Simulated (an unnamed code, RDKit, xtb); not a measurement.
# Isomers of C2H5ClO2Si, a sample narrowed down

A sample of isomers of C2H5ClO2Si is drawn. Aim: find which of them has the lowest free energy at 298.15 K, then its properties. The sample is small against all isomers, and the most stable one of this formula need not be in it.

Plan: many cheap relaxations first (GFN2-xTB), then density-functional screening, relaxation at B3LYP/def2-SVP, vibrations (at GFN2-xTB) and a final energy. The numbers are computed, not measured.

### 1 Drawing up candidates

Isomers were taken from a list of plausible structures; this is a sample, not all of them. That gives 9 candidates.

| label | SMILES | spin |
| --- | --- | --- |
| c171 | CC(=O)O[SiH2]Cl | singlet |
| c403 | C[Si@H](Cl)OC=O | singlet |
| c407 | Cl[SiH]1OCCO1 | singlet |
| c427 | O[Si@@H]1OC[C@H]1Cl | singlet |
| c554 | O[SiH2]O/C=C\Cl | singlet |
| c572 | O[Si@@H]1OC[C@@H]1Cl | singlet |
| c595 | O[SiH2]O/C=C/Cl | singlet |
| c698 | O=CCO[SiH2]Cl | singlet |
| c881 | O=C[Si@H](O)CCl | singlet |

Candidates are built by distance geometry, with a force field where one applies, in up to four conformers (letters a to d).

### 2 Cheap relaxation of all starts

All 23 starts are relaxed the same way. One of them, c171a (taken from a list of plausible isomers, embedded by distance geometry and MMFF94), in full:

Contents of start.xyz:

```xyz
11
c171a
C      0.151881    -1.175557     1.162086
C     -0.256934     0.238227     0.830583
Cl    -3.824578     1.871391     2.457933
O      0.451529     1.013805     0.193734
O     -1.386373     0.504464     1.461746
Si    -2.100377     2.006149     1.350540
H      0.292830    -1.339028     2.197361
H     -0.630728    -1.864966     0.790570
H      1.090321    -1.427775     0.627101
H     -2.527466     2.272317    -0.066761
H     -1.263321     3.072682     1.973107
```

Command:

```
$ xtb start.xyz --gfn 2 --opt
```

The log of the run, cut to the lines that bear on the results:

```text
* xtb version 6.7.1
[...]
          :  # basis functions                  41          :
[...]
          :  # electrons                        36          :
[...]
          :  Hamiltonian                  GFN2-xTB          :
[...]
          :  net charge                          0          :
          :  unpaired electrons                  0          :
[...]
   *** convergence criteria satisfied after 14 iterations ***
[...]
   *** GEOMETRY OPTIMIZATION CONVERGED AFTER 7 ITERATIONS ***
[...]
   *** convergence criteria satisfied after 3 iterations ***
[...]
         ::                     SUMMARY                     ::
         :::::::::::::::::::::::::::::::::::::::::::::::::::::
         :: total energy             -21.358375389086 Eh    ::
         :: gradient norm              0.000702439124 Eh/a0 ::
         :: HOMO-LUMO gap              4.855849791178 eV    ::
         ::.................................................::
         :: SCC energy               -21.518488044823 Eh    ::
         :: -> isotropic ES            0.067499831247 Eh    ::
         :: -> anisotropic ES         -0.002266915912 Eh    ::
         :: -> anisotropic XC         -0.003042993117 Eh    ::
         :: -> dispersion             -0.007076958625 Eh    ::
         :: repulsion energy           0.160112655737 Eh    ::
         :: add. restraining           0.000000000000 Eh    ::
         :: total charge              -0.000000000000 e     ::
         :::::::::::::::::::::::::::::::::::::::::::::::::::::
[...]
        18        2.0000           -0.4338473             -11.8056 (HOMO)
        19                         -0.2553981              -6.9497 (LUMO)
[...]
     #   Z          covCN         q      C6AA      α(0)
     1   6 C        3.753    -0.145    23.362     6.892
     2   6 C        2.800     0.362    20.859     7.482
     3  17 Cl       0.805    -0.201   105.358    15.702
     4   8 O        0.857    -0.398    21.648     6.238
     5   8 O        1.625    -0.354    19.994     6.035
     6  14 Si       3.529     0.568    97.907    19.092
     7   1 H        0.925     0.084     1.942     2.179
     8   1 H        0.925     0.083     1.949     2.183
     9   1 H        0.925     0.079     1.994     2.208
    10   1 H        0.921    -0.039     3.834     3.062
    11   1 H        0.921    -0.039     3.824     3.058
[...]
     #   Z sym  total        # sym  WBO       # sym  WBO       # sym  WBO
 ---------------------------------------------------------------------------
     1   6 C    3.991 --     2 C    0.998     9 H    0.982     8 H    0.960
                             7 H    0.958
     2   6 C    3.913 --     4 O    1.783     5 O    1.115     1 C    0.998
     3  17 Cl   1.271 --     6 Si   1.158
     4   8 O    2.058 --     2 C    1.783     5 O    0.140
     5   8 O    2.351 --     2 C    1.115     6 Si   0.976     4 O    0.140
     6  14 Si   3.953 --     3 Cl   1.158     5 O    0.976    11 H    0.887
                            10 H    0.887
     7   1 H    0.993 --     1 C    0.958
     8   1 H    0.993 --     1 C    0.960
     9   1 H    0.993 --     1 C    0.982
    10   1 H    0.998 --     6 Si   0.887
    11   1 H    0.999 --     6 Si   0.887
[...]
molecular dipole:
                 x           y           z       tot (Debye)
 q only:       -0.023      -0.232       0.089
   full:        0.243      -0.590       0.057       1.630
molecular quadrupole (traceless):
[...]
          | TOTAL ENERGY              -21.358375389086 Eh   |
          | GRADIENT NORM               0.000702439124 Eh/α |
          | HOMO-LUMO GAP               4.855849791178 eV   |
           -------------------------------------------------
[...]
```

### 3 What the search left

23 of the 23 relaxations converged; 2 ended on a minimum already found. 21 distinct structures remain:

```csv
label,start,SMILES after,spin,energy (kcal/mol)
c407a,drawn,Cl[SiH]1OCCO1,singlet,0.0
c171a,drawn,CC(=O)O[SiH2]Cl,singlet,14.3
c171b,drawn,CC(=O)O[SiH2]Cl,singlet,15.3
c403a,drawn,C[Si@H](Cl)OC=O,singlet,30.3
c403c,drawn,C[Si@H](Cl)OC=O,singlet,31.1
c403b,drawn,C[Si@H](Cl)OC=O,singlet,31.3
c595d,drawn,O[SiH2]O/C=C/Cl,singlet,35.8
c595b,drawn,O[SiH2]O/C=C/Cl,singlet,36.8
c595c,drawn,O[SiH2]O/C=C/Cl,singlet,37.1
c554b,drawn,O[SiH2]O/C=C\Cl,singlet,37.8
c595a,drawn,O[SiH2]O/C=C/Cl,singlet,38.4
c554a,drawn,O[SiH2]O/C=C\Cl,singlet,39.6
c698b,drawn,O=CCO[SiH2]Cl,singlet,41.2
c698a,drawn,O=CCO[SiH2]Cl,singlet,43.5
c572b,drawn,O[Si@@H]1OC[C@@H]1Cl,singlet,44.7
c427b,drawn,O[Si@@H]1OC[C@H]1Cl,singlet,45.0
c698c,drawn,O=CCO[SiH2]Cl,singlet,46.2
c881b,drawn,O=C[Si@H](O)CCl,singlet,89.9
c881a,drawn,O=C[Si@H](O)CCl,singlet,90.1
c881c,drawn,O=C[Si@H](O)CCl,singlet,91.2
c881d,drawn,O=C[Si@H](O)CCl,singlet,91.3
```

### 4 Single points on the low minima

A choice of the minima (the low ones first, few conformers of a pattern, up to a cap) and the lowest that fell apart get a single point at r2SCAN-D4/def2-SVP on the tight-binding geometry, and one at HF/STO-3G for comparison. The lowest singlets are also tried as triplets at the same geometry (label ending in t). The first, c407a:

Contents of input.yaml:

```yaml
basis:
  gaussian: {orbitals: def2-SVP}
crystal:
  periodic: [false, false, false]
  atoms:
    - {symbol: C, position_ang: [-0.374703, 0.303218, 0.603777]}
    - {symbol: C, position_ang: [1.042491, 0.920314, 0.543714]}
    - {symbol: Cl, position_ang: [0.407170, -0.297130, -3.291074]}
    - {symbol: O, position_ang: [-0.471814, -0.663052, -0.407022]}
    - {symbol: O, position_ang: [1.605523, 0.591740, -0.696389]}
    - {symbol: Si, position_ang: [0.834699, -0.673450, -1.390212]}
    - {symbol: H, position_ang: [1.560124, -1.918026, -1.229285]}
    - {symbol: H, position_ang: [-0.556537, -0.176998, 1.567494]}
    - {symbol: H, position_ang: [-1.142634, 1.061886, 0.430146]}
    - {symbol: H, position_ang: [1.015586, 2.007917, 0.635878]}
    - {symbol: H, position_ang: [1.674078, 0.506802, 1.335403]}
scf: {lower_state_search: off}
hamiltonian: {xc: r2scan, dispersion: d4}
```

Command:

```
$ dft run input.yaml --threads 2 --pin off --max-ram 4350MiB --events-out events.jsonl --progress --plain --runs-dir runs
```

The log of the run, cut to the lines that bear on the results:

```text
Warning: RAYON_NUM_THREADS=2 ignored (pool sized by the plan → 2); use --threads N
Functional definition: r2SCAN
  name "r2SCAN"
[...]
1283 factors; their error is unknown
[...]
mean field -26636.77100029 eV, -978.8832792089 hartree, gradient 4.3e-6 eV, S^2 0.000000; 0 other end points of the search recorded, 0 dependent functions left out
reference -26636.77100998 eV, -978.8832795648 hartree; 32, 32 occupied and 85, 85 virtual orbitals, 1283 factors
Total energy: -26636.84104334 eV, -978.8858532434 hartree
Checks for a lower state left out: stability, starts, cluster_reference, orbital_swaps, neighbouring_geometries, increment
```

Run time: 1.5 s. Hardware: 2 threads of AMD EPYC 9R14 (Zen 4), shared host; peak memory 0.17 GiB.

Relative energies in kcal/mol, each column from its lowest structure that stays in one piece:

```csv
label,SMILES,spin,GFN2-xTB,HF/STO-3G,r2SCAN-D4/def2-SVP
c403a,C[Si@H](Cl)OC=O,singlet,30.3,19.7,0.0
c407a,Cl[SiH]1OCCO1,singlet,0.0,0.0,1.5
c171a,CC(=O)O[SiH2]Cl,singlet,14.3,23.8,4.9
c171b,CC(=O)O[SiH2]Cl,singlet,15.3,24.0,5.4
c403at,C[Si@H](Cl)OC=O,triplet,–,–,119.5
c171at,CC(=O)O[SiH2]Cl,triplet,–,–,124.9
c407at,Cl[SiH]1OCCO1,triplet,–,–,174.1
```

### 5 Third filter: density-functional geometries

3 candidates are relaxed at B3LYP/def2-SVP (chosen among the lowest in one piece). The first, c403a:

Contents of input.yaml:

```yaml
crystal:
  periodic: [false, false, false]
  atoms:
    - {symbol: C, position_ang: [-2.030498, -1.522409, -0.082710]}
    - {symbol: C, position_ang: [0.394328, 0.783583, 0.825791]}
    - {symbol: Cl, position_ang: [-2.472558, 0.933280, -2.137278]}
    - {symbol: O, position_ang: [-0.407494, 0.915537, -0.204418]}
    - {symbol: O, position_ang: [0.118466, 0.253709, 1.857948]}
    - {symbol: Si, position_ang: [-1.988757, 0.359375, -0.284167]}
    - {symbol: H, position_ang: [-1.656192, -1.813119, 0.895260]}
    - {symbol: H, position_ang: [-1.411900, -2.013681, -0.832434]}
    - {symbol: H, position_ang: [-3.038566, -1.913138, -0.183031]}
    - {symbol: H, position_ang: [-2.762981, 1.093331, 0.706153]}
    - {symbol: H, position_ang: [1.378038, 1.236390, 0.611696]}
basis:
  gaussian: {orbitals: def2-SVP}
hamiltonian: {xc: {name: B3LYP}}
scf: {lower_state_search: "off"}
relax: {f_tol: 0.006}
```

Command:

```
$ dft run input.yaml --threads 2 --pin off --max-ram 4350MiB --events-out events.jsonl --progress --plain --runs-dir runs
```

The log of the run, cut to the lines that bear on the results:

```text
Warning: RAYON_NUM_THREADS=2 ignored (pool sized by the plan → 2); use --threads N
[...]
Functional definition: B3LYP
  name "B3LYP"
[...]
1224 factors; integrals over basis functions are off by at most 4.0e-4 eV
[...]
mean field -26642.43713352 eV, -979.0915057645 hartree, gradient 4.1e-6 eV, S^2 0.000000; 0 other end points of the search recorded, 0 dependent functions left out
[...]
reference -26642.43738270 eV, -979.0915149214 hartree; 32, 32 occupied and 85, 85 virtual orbitals, 1224 factors
relax step   1: F+E_penalty+E_count = -26642.43713352 eV  Δ(F+E_penalty+E_count) = +0.000e0 eV  max|allowed force component| = 1.467e0 eV/Å  Δτ_max = 0.0000 Å  (16 SCF iters, accepted)
[...]
relax step   4: F+E_penalty+E_count = -26642.57407146 eV  Δ(F+E_penalty+E_count) = +6.196e-3 eV  max|allowed force component| = 5.066e-1 eV/Å  Δτ_max = 0.0340 Å  (20 SCF iters, rejected (line search))
[...]
Atom 2 at    -2.614921     0.891037    -2.164553 Å, force     0.000408    -0.000467    -0.000764 eV/Å
Atom 3 at    -0.329779     0.889646    -0.254000 Å, force    -0.000780    -0.001618    -0.000960 eV/Å
Atom 4 at     0.060249     0.288043     1.879973 Å, force     0.001599    -0.001782    -0.000336 eV/Å
Atom 5 at    -1.956810     0.329787    -0.282553 Å, force    -0.000697     0.001883    -0.000046 eV/Å
Atom 6 at    -1.640980    -1.802663     0.895650 Å, force     0.000032     0.000342     0.000348 eV/Å
Atom 7 at    -1.415626    -2.009057    -0.870076 Å, force     0.000627    -0.000567     0.000061 eV/Å
Atom 8 at    -3.062745    -1.878020    -0.193084 Å, force     0.000367     0.000349    -0.000329 eV/Å
Atom 9 at    -2.734976     1.088591     0.721553 Å, force     0.001543    -0.000278     0.001162 eV/Å
Atom 10 at     1.423411     1.241057     0.686944 Å, force    -0.000268    -0.002658     0.000048 eV/Å
Dipole moment:     0.015937    -0.155278    -0.058236 e Å
Checks for a lower state left out: stability, starts, cluster_reference, orbital_swaps, neighbouring_geometries, increment
```

Wall time 21 s (2 threads of AMD EPYC 9R14 (Zen 4), shared host); peak memory 0.26 GiB.

Energy change by step (eV): 0.0000, -0.1324, -0.1431, -0.1369, -0.1471, -0.1493, -0.1505, -0.1507, -0.1507, -0.1508, -0.1507, -0.1508.

After the run. Bond lengths: C2–O4 1.337 Å, C2–O5 1.203 Å, C1–Si6 1.859 Å, Cl3–Si6 2.071 Å, O4–Si6 1.721 Å, C1–H7 1.101 Å, C1–H8 1.101 Å, C1–H9 1.102 Å, Si6–H10 1.480 Å, C2–H11 1.111 Å. Some angles: C2–O4–Si6 121.4°, O4–C2–O5 124.7°, C1–Si6–Cl3 110.4°, C1–Si6–O4 110.9°, Cl3–Si6–O4 103.1°, O4–C2–H11 110.9°, O5–C2–H11 124.4°, C1–Si6–H10 115.0°, Cl3–Si6–H10 108.1°, O4–Si6–H10 108.6°.

[end of part 1 of 2]
